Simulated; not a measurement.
# Sr2BN4: a trial structure relaxed, part 2 of 3

Where does this trial cell of Sr2BN4 go when cell and atoms are let free?

DFT PBE, scalar-relativistic, plane waves, PAW. The steps go on from the part before.

## Step 4: Coarse relaxation

Input file input.yaml:

```yaml
crystal:
  lattice:
    - [-1.83547301, 1.83547301, 6.66128981]
    - [1.83547301, -1.83547301, 6.66128981]
    - [1.83547301, 1.83547301, -6.66128981]
  atoms:
    - { symbol: Sr, position: [0.37430418, 0.37430418, 0.0] }
    - { symbol: Sr, position: [0.62569582, 0.62569582, 0.0] }
    - { symbol: B, position: [0.0, 0.0, 0.0] }
    - { symbol: "N", position: [0.86083678, 0.86083678, 0.0], spin: 1.0 }
    - { symbol: "N", position: [0.0, 0.5, 0.5], spin: 1.0 }
    - { symbol: "N", position: [0.5, 0.0, 0.5], spin: 1.0 }
    - { symbol: "N", position: [0.13916322, 0.13916322, 0.0], spin: 1.0 }
basis:
  ecutwfc: 420
kpoints:
  mp_grid: { grid: [6, 6, 6] }
hamiltonian:
  xc: pbe
scf:
  occupations: { method: gaussian, width: 0.1 }
  lower_state_search: "off"
output:
  forces: true
  stress: true
  eigenvalues: true
  populations: true
magnetization:
  spin_polarized: true
relax:
  adjacent_minimum: "off"
  f_tol: 0.04
  max_steps: 70
  cell: { stress_tol: 0.4 }
```

Launch:

```bash
dft run input.yaml --threads 1 --pin off --max-ram 2560MiB --backend cpu --events-out ev --progress --plain --runs-dir out
```

The log of the run:

```text
Warning: RAYON_NUM_THREADS=1 ignored (pool sized by the plan → 1); use --threads N
basis.fft_grid_basis auto: the FFT boxes are laid along the combinations [[1, 0, 1], [0, 1, 1], [0, 0, 1]] of the cell's own vectors, 3.671, 3.671 and 7.149 Å long. The dense box has 25×25×48 points. Along the cell's own vectors, as sized, it would have 48×48×48, 3.69 times as many. Of the 16 symmetry operations that the crystal satisfies within crystal.symmetry.tolerance (time reversal apart; of a slab, those that keep its plane) the dense box along the cell's own vectors carries 16, and the one as laid loses 12 of those. basis.fft_grid_basis: typed keeps the cell's own vectors: state it where this run's energies or levels are differenced outside the engine with another run's, or held beside a run that keeps those vectors.
Engine: dft, aarch64-unknown-linux-gnu
Pseudopotentials: kind: paw
Pseudopotential: Sr, paw, valence charge 10, recommended cutoff 420 eV (normal), Sr.paw
Pseudopotential: B, paw, valence charge 3, recommended cutoff 420 eV (normal), B.paw
Pseudopotential: N, paw, valence charge 5, recommended cutoff 420 eV (normal), N.paw
Functional definition: PBE
  parameter kappa = 0.804
  parameter beta = 0.06672455060314922
  exchange = pbe_x(kappa = kappa, mu = beta*pi^2/3)
  correlation = pbe_c(beta = beta)
Crystal: 7 atoms, lattice volume = 89.767 Å³
Basis set: ecut = 420 eV, 1731 PW (Γ), FFT grids on a1+a3, a2+a3, a3, exchange–correlation on 50×50×96 points (8 copies of the dense FFT grid, shifted against one another)
Bands: 31, of which v1, the nominal top of the filled ones, is band 22 counted from 1 (21 counted from 0)
Symmetry: 16 space group operations
Space group: I4/mmm (ITA 139), of the structure as read, at distance tolerance 4.5e-5 Å
Magnetic group: BNS 139.531 (UNI 1191), of the structure as read, at distance tolerance 4.5e-5 Å
k-points: 30 of 216
Non-local potential: Sr, projectors of the file, l = 0: 3, l = 1: 2, l = 2: 2
Non-local potential: B, projectors of the file, l = 0: 2, l = 1: 2, l = 2: 1
Non-local potential: N, projectors of the file, l = 0: 2, l = 1: 2, l = 2: 1
PAW form: soft (Blöchl's): semilocal exchange-correlation on the pseudo side does not see the compensation charge
PAW one-centre angular grid: Sr, 110 points (default); XC on 64 Gauss nodes
PAW one-centre angular grid: B, 110 points (default); XC on 64 Gauss nodes
PAW one-centre angular grid: N, 110 points (default); XC on 64 Gauss nodes
Initial density: superposition of atomic densities (chi_scale 0.1, normalization cell, long waves kept (reshape's long-wave potential 0.25 eV rms))
Starting moments: Σ|m| = 4 μB on 4 of 7 sites
Initial wavefunctions: pseudopotential atomic-orbital guess
Functional: x = pbe(κ = 0.804, μ = 0.2195149727645171), c = pbe(β = 0.06672455060314922)
SCF iter   1: F=—  HF=-8777.653517 eV  |F-HF|=—  |Δ(HF+E_count)|=         —  Δρ=3.80e-2 (↑3.80e-2 ↓3.38e-2)  dr2=9.79e0  dr2_m=1.72e-1  M=2.766 μB ∫|m|=2.820 μB  β_m=0.30  ethr=3.10e-3  ⟨swp⟩=10.4  Hψ=11402  notcnv=0
preconditioner: auto → Kerker (q_TF=auto, 2.413 Å⁻¹)  [metal: Δε(μ)=0.010 eV  Ē_g=13.819 eV  σ=0.100 eV  W_gap=0.06  n_scr=20 (ndim 8)  ℏωp=24.5 eV  f_vac=0.000  D(μ)=5.03/eV (n_scr^D=50)]
spin=Collinear: Kerker preconditioning applied to the charge; magnetization (m = ρ↑ − ρ↓) channel mixes plain (no charge-response kernel on spin).
SCF iter   2: F=—  HF=-8776.671901 eV  |F-HF|=—  |Δ(HF+E_count)|=   9.82e-1  Δρ=2.38e-2 (↑2.38e-2 ↓2.22e-2)  dr2=3.37e0  dr2_m=4.32e-2  M=3.052 μB ∫|m|=3.092 μB  β_m=0.30  ethr=3.10e-3  ⟨swp⟩=2.4  Hψ=3137  notcnv=0  defer=210
SCF iter   3: F=—  HF=-8776.000539 eV  |F-HF|=—  |Δ(HF+E_count)|=   6.71e-1  Δρ=1.57e-2 (↑1.57e-2 ↓1.25e-2)  dr2=1.46e0  dr2_m=3.66e-2  M=2.931 μB ∫|m|=2.986 μB  β_m=0.30  ethr=3.10e-3  ⟨swp⟩=2.6  Hψ=2843  notcnv=0  defer=207
SCF iter   4: F=—  HF=-8775.655919 eV  |F-HF|=—  |Δ(HF+E_count)|=   3.45e-1  Δρ=1.05e-2 (↑6.86e-3 ↓1.05e-2)  dr2=1.37e-1  dr2_m=3.51e-2  M=2.982 μB ∫|m|=3.055 μB  β_m=0.30  ethr=3.10e-3  ⟨swp⟩=3.4  Hψ=3674  notcnv=0  defer=194
SCF iter   5: F=—  HF=-8775.682554 eV  |F-HF|=—  |Δ(HF+E_count)|=   2.66e-2  Δρ=8.92e-3 (↑8.92e-3 ↓4.82e-3)  dr2=1.41e-1  dr2_m=2.04e-2  M=2.841 μB ∫|m|=2.920 μB  β_m=0.30  ethr=3.19e-4  ⟨swp⟩=2.5  Hψ=2773  notcnv=0  defer=194
SCF iter   6: F=—  HF=-8775.688531 eV  |F-HF|=—  |Δ(HF+E_count)|=   5.98e-3  Δρ=7.66e-3 (↑4.19e-3 ↓7.66e-3)  dr2=5.34e-2  dr2_m=2.65e-2  M=2.844 μB ∫|m|=2.928 μB  β_m=0.30  ethr=3.19e-4  ⟨swp⟩=2.0  Hψ=2131  notcnv=0  defer=194
SCF iter   7: F=—  HF=-8775.696225 eV  |F-HF|=—  |Δ(HF+E_count)|=   7.69e-3  Δρ=5.43e-3 (↑4.55e-3 ↓5.43e-3)  dr2=9.65e-3  dr2_m=1.99e-2  M=2.782 μB ∫|m|=2.868 μB  β_m=0.30  ethr=1.24e-4  ⟨swp⟩=1.0  Hψ=1998  notcnv=0  defer=194
SCF iter   8: F=—  HF=-8775.703499 eV  |F-HF|=—  |Δ(HF+E_count)|=   7.27e-3  Δρ=5.00e-3 (↑4.02e-3 ↓5.00e-3)  dr2=5.95e-3  dr2_m=1.65e-2  M=2.737 μB ∫|m|=2.826 μB  β_m=0.30  ethr=2.25e-5  ⟨swp⟩=1.6  Hψ=1775  notcnv=0  defer=194
SCF iter   9: F=—  HF=-8775.708940 eV  |F-HF|=—  |Δ(HF+E_count)|=   5.44e-3  Δρ=4.22e-3 (↑4.03e-3 ↓4.22e-3)  dr2=7.94e-4  dr2_m=1.40e-2  M=2.682 μB ∫|m|=2.774 μB  β_m=0.30  ethr=1.38e-5  ⟨swp⟩=1.9  Hψ=2191  notcnv=0  defer=194
SCF iter  10: F=—  HF=-8775.713472 eV  |F-HF|=—  |Δ(HF+E_count)|=   4.53e-3  Δρ=3.87e-3 (↑3.87e-3 ↓3.73e-3)  dr2=9.74e-5  dr2_m=1.18e-2  M=2.635 μB ∫|m|=2.729 μB  β_m=0.30  ethr=1.85e-6  ⟨swp⟩=2.0  Hψ=2503  notcnv=0  defer=192
SCF iter  11: F=—  HF=-8775.717278 eV  |F-HF|=—  |Δ(HF+E_count)|=   3.81e-3  Δρ=3.45e-3 (↑3.45e-3 ↓3.44e-3)  dr2=1.56e-5  dr2_m=9.76e-3  M=2.598 μB ∫|m|=2.693 μB  β_m=0.30  ethr=2.26e-7  ⟨swp⟩=2.6  Hψ=3134  notcnv=0  defer=192
SCF iter  12: F=—  HF=-8775.720317 eV  |F-HF|=—  |Δ(HF+E_count)|=   3.04e-3  Δρ=3.17e-3 (↑3.17e-3 ↓3.07e-3)  dr2=3.43e-5  dr2_m=7.99e-3  M=2.565 μB ∫|m|=2.660 μB  β_m=0.30  ethr=3.63e-8  ⟨swp⟩=3.0  Hψ=3413  notcnv=0  defer=192
SCF iter  13: F=—  HF=-8775.722747 eV  |F-HF|=—  |Δ(HF+E_count)|=   2.43e-3  Δρ=2.85e-3 (↑2.85e-3 ↓2.76e-3)  dr2=3.87e-5  dr2_m=6.46e-3  M=2.535 μB ∫|m|=2.630 μB  β_m=0.30  ethr=3.63e-8  ⟨swp⟩=3.1  Hψ=3435  notcnv=0  defer=192
SCF iter  14: F=—  HF=-8775.724682 eV  |F-HF|=—  |Δ(HF+E_count)|=   1.94e-3  Δρ=2.56e-3 (↑2.56e-3 ↓2.48e-3)  dr2=4.06e-5  dr2_m=5.22e-3  M=2.508 μB ∫|m|=2.604 μB  β_m=0.30  ethr=3.63e-8  ⟨swp⟩=3.0  Hψ=3238  notcnv=0  defer=192
Mixer restart at iter 14: flushing history
spin-set hold released at iteration 14 (site moments contracting): the magnetisation degrees of freedom join the quasi-Newton model from the next iteration; the mixer history was flushed
SCF iter  15: F=—  HF=-8775.726228 eV  |F-HF|=—  |Δ(HF+E_count)|=   1.55e-3  Δρ=2.31e-3 (↑2.31e-3 ↓2.22e-3)  dr2=5.32e-5  dr2_m=4.22e-3  M=2.484 μB ∫|m|=2.580 μB  β_m=0.25  ethr=3.63e-8  ⟨swp⟩=3.0  Hψ=3175  notcnv=0  defer=190
SCF iter  16: F=—  HF=-8775.730079 eV  |F-HF|=—  |Δ(HF+E_count)|=   3.85e-3  Δρ=1.44e-3 (↑1.44e-3 ↓1.38e-3)  dr2=5.15e-5  dr2_m=1.62e-3  M=2.402 μB ∫|m|=2.500 μB  β_m=0.75  ethr=3.63e-8  ⟨swp⟩=4.1  Hψ=4289  notcnv=0  defer=190
SCF iter  17: F=—  HF=-8775.732367 eV  |F-HF|=—  |Δ(HF+E_count)|=   2.29e-3  Δρ=4.06e-4 (↑4.06e-4 ↓1.47e-4)  dr2=8.76e-5  dr2_m=5.28e-5  M=2.276 μB ∫|m|=2.379 μB  β_m=0.88  ethr=3.63e-8  ⟨swp⟩=4.1  Hψ=4632  notcnv=0  defer=190
SCF iter  18: F=—  HF=-8775.732488 eV  |F-HF|=—  |Δ(HF+E_count)|=   1.21e-4  Δρ=5.59e-4 (↑3.38e-4 ↓5.59e-4)  dr2=9.15e-4  dr2_m=7.27e-5  M=2.264 μB ∫|m|=2.365 μB  β_m=0.88  ethr=3.63e-8  ⟨swp⟩=2.7  Hψ=3162  notcnv=0  defer=188
SCF iter  19: F=—  HF=-8775.732455 eV  |F-HF|=—  |Δ(HF+E_count)|=   3.30e-5  Δρ=2.18e-4 (↑2.18e-4 ↓2.01e-4)  dr2=6.39e-5  dr2_m=2.98e-5  M=2.263 μB ∫|m|=2.361 μB  β_m=0.94  ethr=3.63e-8  ⟨swp⟩=2.6  Hψ=3061  notcnv=0  defer=188
SCF iter  20: F=—  HF=-8775.732495 eV  |F-HF|=—  |Δ(HF+E_count)|=   3.99e-5  Δρ=1.56e-4 (↑6.34e-5 ↓1.56e-4)  dr2=4.89e-5  dr2_m=6.96e-6  M=2.241 μB ∫|m|=2.339 μB  β_m=0.97  ethr=3.63e-8  ⟨swp⟩=2.5  Hψ=2991  notcnv=0  defer=188
SCF iter  21: F=—  HF=-8775.732499 eV  |F-HF|=—  |Δ(HF+E_count)|=   4.10e-6  Δρ=4.49e-5 (↑1.22e-5 ↓4.49e-5)  dr2=2.46e-6  dr2_m=5.56e-7  M=2.232 μB ∫|m|=2.330 μB  β_m=0.98  ethr=3.63e-8  ⟨swp⟩=2.0  Hψ=2563  notcnv=0  defer=188
SCF iter  22: F=—  HF=-8775.732499 eV  |F-HF|=—  |Δ(HF+E_count)|=   4.66e-7  Δρ=1.31e-5 (↑1.31e-5 ↓9.88e-6)  dr2=1.56e-7  dr2_m=6.89e-8  M=2.232 μB ∫|m|=2.329 μB  β_m=0.90  ethr=5.73e-9  ⟨swp⟩=2.0  Hψ=2391  notcnv=0  defer=188
SCF iter  23: F=-8775.732499 eV  HF=-8775.732499 eV  |F-HF|=1.19e-8  |Δ(HF+E_count)|=   8.52e-8  Δρ=2.30e-6 (↑1.94e-6 ↓2.30e-6)  dr2=1.75e-8  dr2_m=1.50e-9  M=2.233 μB ∫|m|=2.330 μB  ethr=2.33e-10  ⟨swp⟩=13.6  Hψ=9761  notcnv=0
SCF 1 converged in 23 iterations: F = -8775.732499 eV  dr2 = 1.75e-8
relax step   1: F+E_penalty+E_count = -8775.73249938 eV  Δ(F+E_penalty+E_count) = +0.000e0 eV  max|allowed force component| = 1.700e0 eV/Å  Δτ_max = 0.0000 Å  P = +2.077 GPa  Ω = 89.767 Å³  (23 SCF iters, dr2 threshold 1.00e-7 eV, accepted)
[... from here on, the SCF cycles and remarks between the steps are left out ...]
relax step   2: F+E_penalty+E_count = -8776.22159898 eV  Δ(F+E_penalty+E_count) = -4.891e-1 eV  max|allowed force component| = 1.202e0 eV/Å  Δτ_max = 0.1937 Å  P = -2.976 GPa  Ω = 90.024 Å³  energy of the carried Pulay correction = -6.829e-4 eV  (13 SCF iters, dr2 threshold 7.00e-7 eV, accepted)
relax step   3: F+E_penalty+E_count = -8776.87669778 eV  Δ(F+E_penalty+E_count) = -6.551e-1 eV  max|allowed force component| = 7.199e-1 eV/Å  Δτ_max = 0.1465 Å  P = +3.438 GPa  Ω = 87.891 Å³  energy of the carried Pulay correction = +5.031e-3 eV  (13 SCF iters, dr2 threshold 7.00e-7 eV, accepted)
relax step   4: F+E_penalty+E_count = -8777.26007410 eV  Δ(F+E_penalty+E_count) = -3.834e-1 eV  max|allowed force component| = 1.803e0 eV/Å  Δτ_max = 0.0920 Å  P = +8.282 GPa  Ω = 89.340 Å³  energy of the carried Pulay correction = +1.136e-3 eV  (16 SCF iters, dr2 threshold 7.00e-7 eV, accepted)
relax step   5: F+E_penalty+E_count = -8777.64944769 eV  Δ(F+E_penalty+E_count) = -3.894e-1 eV  max|allowed force component| = 5.544e-1 eV/Å  Δτ_max = 0.0925 Å  P = +3.186 GPa  Ω = 93.909 Å³  energy of the carried Pulay correction = -1.075e-2 eV  (13 SCF iters, dr2 threshold 7.00e-7 eV, accepted)
relax step   6: F+E_penalty+E_count = -8777.68993317 eV  Δ(F+E_penalty+E_count) = -4.049e-2 eV  max|allowed force component| = 6.747e-2 eV/Å  Δτ_max = 0.0427 Å  P = +0.333 GPa  Ω = 95.453 Å³  energy of the carried Pulay correction = -1.463e-2 eV  (10 SCF iters, dr2 threshold 7.00e-7 eV, accepted)
relax step   7: F+E_penalty+E_count = -8777.68888280 eV  Δ(F+E_penalty+E_count) = +1.050e-3 eV  max|allowed force component| = 1.507e-1 eV/Å  Δτ_max = 0.0033 Å  P = +0.302 GPa  Ω = 95.895 Å³  energy of the carried Pulay correction = -1.573e-2 eV  (8 SCF iters, dr2 threshold 7.00e-7 eV, accepted)
relax step   8: F+E_penalty+E_count = -8777.68977357 eV  Δ(F+E_penalty+E_count) = -8.908e-4 eV  max|allowed force component| = 1.029e-2 eV/Å  Δτ_max = 0.0017 Å  P = -0.021 GPa  Ω = 95.940 Å³  energy of the carried Pulay correction = -1.584e-2 eV  (7 SCF iters, dr2 threshold 7.00e-7 eV, accepted)
relax step   9: F+E_penalty+E_count = -8777.81906597 eV  Δ(F+E_penalty+E_count) = -1.293e-1 eV  max|allowed force component| = 1.469e-2 eV/Å  Δτ_max = 0.0000 Å  P = +1.387 GPa  Ω = 95.940 Å³  stress off target by 2.11e0 GPa  SCF on the basis re-selected at this cell (its energy is not comparable with the rows above)  (8 SCF iters)
relax step  10: F+E_penalty+E_count = -8777.83315277 eV  Δ(F+E_penalty+E_count) = -1.409e-2 eV  max|allowed force component| = 5.261e-3 eV/Å  Δτ_max = 0.0044 Å  P = +0.195 GPa  Ω = 97.887 Å³  energy of the carried Pulay correction = -5.126e-3 eV  (9 SCF iters, dr2 threshold 7.00e-7 eV, accepted)
relax step  11: F+E_penalty+E_count = -8777.83869059 eV  Δ(F+E_penalty+E_count) = -5.538e-3 eV  max|allowed force component| = 5.337e-3 eV/Å  Δτ_max = 0.0000 Å  P = +0.210 GPa  Ω = 97.887 Å³  stress off target by 3.39e-1 GPa  SCF on the basis re-selected at this cell (its energy is not comparable with the rows above)  (5 SCF iters)
basis re-selected at this cell: Δ(F+E_penalty+E_count) = -5.538e-3 eV, ΔP = +0.015 GPa vs the last step (what re-selecting the basis moved, of the pressure what is left beyond the Pulay correction that the steps carried, after the strain that the cell walked since its last selection, with what the two solves' SCF thresholds leave and, on support functions, any second-order correction that the steps lacked; it is no measure of the basis error at this ecutwfc). This SCF's stress stands 3.39e-1 GPa from its target on what of the cell is left free (relax.cell.stress_tol is 4.00e-1 GPa) and its largest allowed force component is 5.34e-3 eV/Å (relax.f_tol is 4.00e-2 eV/Å): within both
SCF converged after 5 iterations
Magnetization: 0.9604 μB (21.9802 up, 21.0198 down)
Absolute magnetization: 1.0071 μB (∫|ρ↑−ρ↓|, with the PAW one-centre terms)
Spin contamination: 0.0103 ħ² per cell (⟨S²⟩ above its minimum at these occupations)
Per-site moments (μB) at R_I (Å): [(0.0003152869324378522, 1.0719438499688303), (0.00031528693243788696, 1.0719438499688305), (-0.004437297103655115, 0.5764192100050892), (0.04617880115041893, 0.5764192100050892), (0.3291450979064482, 0.8604902992253793), (0.32914509790644825, 0.8604902992253793), (0.046178801150418995, 0.5764192100050903)]
Free energy (F): -8777.838691 eV
Harris-Foulkes:  -8777.838691 eV  (|F-HF|=3.33e-10)
Internal energy: -8777.830256 eV  (E = F + TS)
E sigma→0 (E₀):  -8777.834473 eV
Entropy (-TS):   -0.008434 eV (-1.205 meV/atom)
Fermi energy:    8.267422 eV
--- Per-component energies (eV) ---
  E_band       = -131.861816
  E_kinetic    = 1046.045226
  E_local      = -2045.505571  (includes V_loc(G=0)·N_el)
  E_nonlocal   = 602.650782
  E_hartree    = 542.612458
  E_xc         = -616.324567
  E_vxc        = -663.816617  (∫ρ·V_xc dr)
  E_paw        = -5973.616905  (= ΣΔE_a)
  E_vpaw       = -156.461925  (= ΣTr[D̂ρ^β])
  E_aug_tail   = 0.000341  (compensation charges beyond the density's cutoff)
  E_ewald      = -2333.692020
  E_smearing   = -0.008434  (= −TS)
  E_closure    = -0.000000  (closes the sum)
  Σ components = -8777.838691   (vs F -8777.838691, Δ=0.00e0)
--- Forces (eV/Å), atoms counted from 1 ---
  atom   1  Sr    -0.00000000    -0.00000000     0.00533653
  atom   2  Sr     0.00000000    -0.00000000    -0.00533653
  atom   3  B      0.00000000     0.00000000     0.00000000
  atom   4  N     -0.00000000     0.00000000     0.00390910
  atom   5  N      0.00000000    -0.00000000    -0.00000000
  atom   6  N      0.00000000     0.00000000    -0.00000000
  atom   7  N      0.00000000    -0.00000000    -0.00390910
  max |Σ_I F_I| component: 1.13e-17 eV/Å
--- Stress (GPa, compression-positive) ---
        0.339207       0.000000      -0.000000
        0.000000       0.339207      -0.000000
       -0.000000       0.000000      -0.048477
  P = ⅓ Tr σ = 0.2100 GPa (2.100 kbar)
--- Band table (eV; the first three rows and the last of 60) ---
  k-point 0 ↑: bands = ["-25.5315", "-25.3841", "-8.7682", "-7.6809", "-7.5461", "-7.5461", "-7.5022", "-7.5022", "-7.3728", "-6.1168", "-4.0715", "-3.0177", "2.4819", "2.4819", "3.2312", "4.1645", "6.4107", "6.6787", "6.6787", "6.9006", "7.2087", "7.2087", "9.0931", "9.0931", "11.8487", "13.1163", "13.4020", "13.5871", "13.9803", "13.9803", "14.3515"]
[... 3 lines left out ...]
--- Relaxed structure (9 steps of the walk, 9 accepted, 2 SCFs on fresh bases) ---
  F+E_penalty+E_count = -8777.83869059 eV   max|allowed force component| = 5.337e-3 eV/Å   (the final SCF, on the basis selected at the relaxed cell)
  cell:  # Å, volume = 97.8874 Å³
    - [-2.0860370890312225, 2.0860370890312225, 5.623705934587682]
    - [2.0860370890312225, -2.0860370890312225, 5.623705934587682]
    - [2.0860370890312225, 2.0860370890312225, -5.623705934587682]
  atoms:
    - { symbol: Sr, position: [0.3622209166177722, 0.3622209166177722, -3.204360021112249e-34] }
    - { symbol: Sr, position: [0.6377790833822279, 0.6377790833822279, -4.142330507749235e-34] }
    - { symbol: B, position: [6.556967223244379e-19, 6.556967223244379e-19, -1.6307210492418788e-35] }
    - { symbol: N, position: [0.8757598708666215, 0.8757598708666215, 2.554920442873455e-36] }
    - { symbol: N, position: [6.55696722324437e-19, 0.5, 0.5] }
    - { symbol: N, position: [0.5, 6.556967223244374e-19, 0.5] }
    - { symbol: N, position: [0.12424012913337863, 0.12424012913337863, -1.2855807362096679e-34] }
--- Löwdin populations: 7 sites ---
  site symbol       q [e]    m [muB]
     0     Sr      8.2951     0.0089
     1     Sr      8.2951     0.0089
     2      B      2.7720    -0.0341
     3      N      5.6932     0.0820
     4      N      5.7854     0.4098
     5      N      5.7854     0.4098
     6      N      5.6932     0.0820
  spilling = 0.015828 (of n_electrons = 43.000000)
```

It took 4.4 min on 1 thread of Arm Neoverse N1, shared host; peak memory 0.45 GiB.

Step by step:

| step | energy from step 1 (eV/cell) | largest force component (eV/Å) | pressure (GPa) | volume (Å³) |
| --- | --- | --- | --- | --- |
| 1 | 0.0000 | 1.6996 | 2.08 | 89.77 |
| 2 | -0.4891 | 1.2021 | -2.98 | 90.02 |
| 3 | -1.1442 | 0.7199 | 3.44 | 87.89 |
| 4 | -1.5276 | 1.8033 | 8.28 | 89.34 |
| 5 | -1.9169 | 0.5544 | 3.19 | 93.91 |
| 6 | -1.9574 | 0.0675 | 0.33 | 95.45 |
| 7 | -1.9564 | 0.1507 | 0.30 | 95.90 |
| 8 | -1.9573 | 0.0103 | -0.02 | 95.94 |
| 9 | -2.0866 | 0.0147 | 1.39 | 95.94 |
| 10 | -2.1007 | 0.0053 | 0.19 | 97.89 |
| 11 | -2.1062 | 0.0053 | 0.21 | 97.89 |

Step 1 is the start. Steps 9, 11 each repeat the geometry before them on a plane-wave basis chosen anew, so the energy can jump there without any move.

Lengths and angles in the start's conventional setting:

|  | before | after | change |
| --- | --- | --- | --- |
| a (Å) | 3.671 | 4.172 | +13.7 % |
| b (Å) | 3.671 | 4.172 | +13.7 % |
| c (Å) | 13.323 | 11.247 | -15.6 % |
| volume (Å³/atom) | 12.82 | 13.98 | +9.0 % |
| shortest distance (Å) | 1.835 | 1.397 | -23.9 % |
| space group (0.01 Å) | I4/mmm | I4/mmm | same |

Forces and stress were held to the start's 16 operations: a distortion of lower symmetry was not tested.

Per atom:

```
atom  moment in the atom's sphere (μB)  Löwdin electrons
 Sr1                              0.00              8.30
 Sr2                              0.00              8.30
  B3                              0.00              2.77
  N4                              0.05              5.69
  N5                              0.33              5.79
  N6                              0.33              5.79
  N7                              0.05              5.69
```

The Löwdin counts miss 0.68 of the 43 electrons, which the atomic orbitals do not span, so they are no charges.

(Continued in part 3 of 3.)
